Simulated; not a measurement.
Predict the output of the script below (Python API).

`cleave_alir.py`
```python
"""Pulling the layers of AlIr apart."""

import dft as az
import numpy as np

config = {
    "xc": "PBEsol",
    "filling": "fermi_dirac",
    "smearing_width": 0.15,
    "kgrid": (6, 6, 3),
}

VECTORS = np.array([
    [2.99455, 0.0, 0.0],
    [0.0, 2.99455, 0.0],
    [0.0, 0.0, 2.99455],
])
SITES = [
    ("Al", [0.0, 0.0, 0.0]),
    ("Ir", [0.5, 0.5, 0.5]),
]


def on_lattice(cell):
    crystal = az.Crystal(lattice=az.Lattice.of(cell))
    for symbol, position in SITES:
        crystal = crystal.atom(symbol, position)
    return crystal


def main() -> None:
    block = on_lattice(VECTORS).supercell(1, 1, 2).resolved()
    cell0 = np.array(block.lattice.vectors)
    xyz = np.array([site.position for site in block.sites]) @ cell0
    normal = np.cross(cell0[0], cell0[1])
    area = np.linalg.norm(normal)
    normal *= np.sign(normal @ cell0[2]) / area
    # the atoms stay where they are; only the third vector changes
    energies = []
    for amount in [0, 0.5, 1.0, 2.0, 4.0]:
        cell = cell0.copy()
        cell[2] += amount * normal
        moved = az.Crystal(lattice=az.Lattice.of(cell))
        for site, fraction in zip(block.sites, xyz @ np.linalg.inv(cell)):
            moved = moved.atom(site.symbol, fraction)
        base = moved.calculation()
        base = base.functional(config["xc"]).pseudopotentials("paw")
        base = base.basis(41 * az.Ry).occupations(config["filling"], width=config["smearing_width"])
        base = base.kpoints(*config["kgrid"])
        energies.append(base.run(threads=1, pin="off").report["free_energy_ev"])
        print(f"gap {amount:4.2f} A: {(energies[-1] - energies[0]) / area * 16.02177:8.4f} J/m^2")


if __name__ == "__main__":
    main()
```

```console
$ python cleave_alir.py
gap 0.00 A:   0.0000 J/m^2
gap 0.50 A:   1.0664 J/m^2
gap 1.00 A:   2.8504 J/m^2
gap 2.00 A:   5.2953 J/m^2
gap 4.00 A:   6.5632 J/m^2
```

Caveats:
- The mesh is modest for a metal, so energies can be off by several to tens of meV an atom and pressures by half a GPa or more; differences at equal mesh fare better.
- The structure comes from a database of computed cells and needn't be a stable or known phase.
- Gaps and levels are Kohn-Sham values on a finite set of k-points, without spin-orbit coupling.
- The atoms are held rigidly, so these energies lie above those of relaxed faces or faults.
- The whole script took 16 s on 1 thread of Arm Neoverse V2, on a shared host, peak memory 0.42 GiB.

(Lines on the test bed's own set-up are left out of the output.)
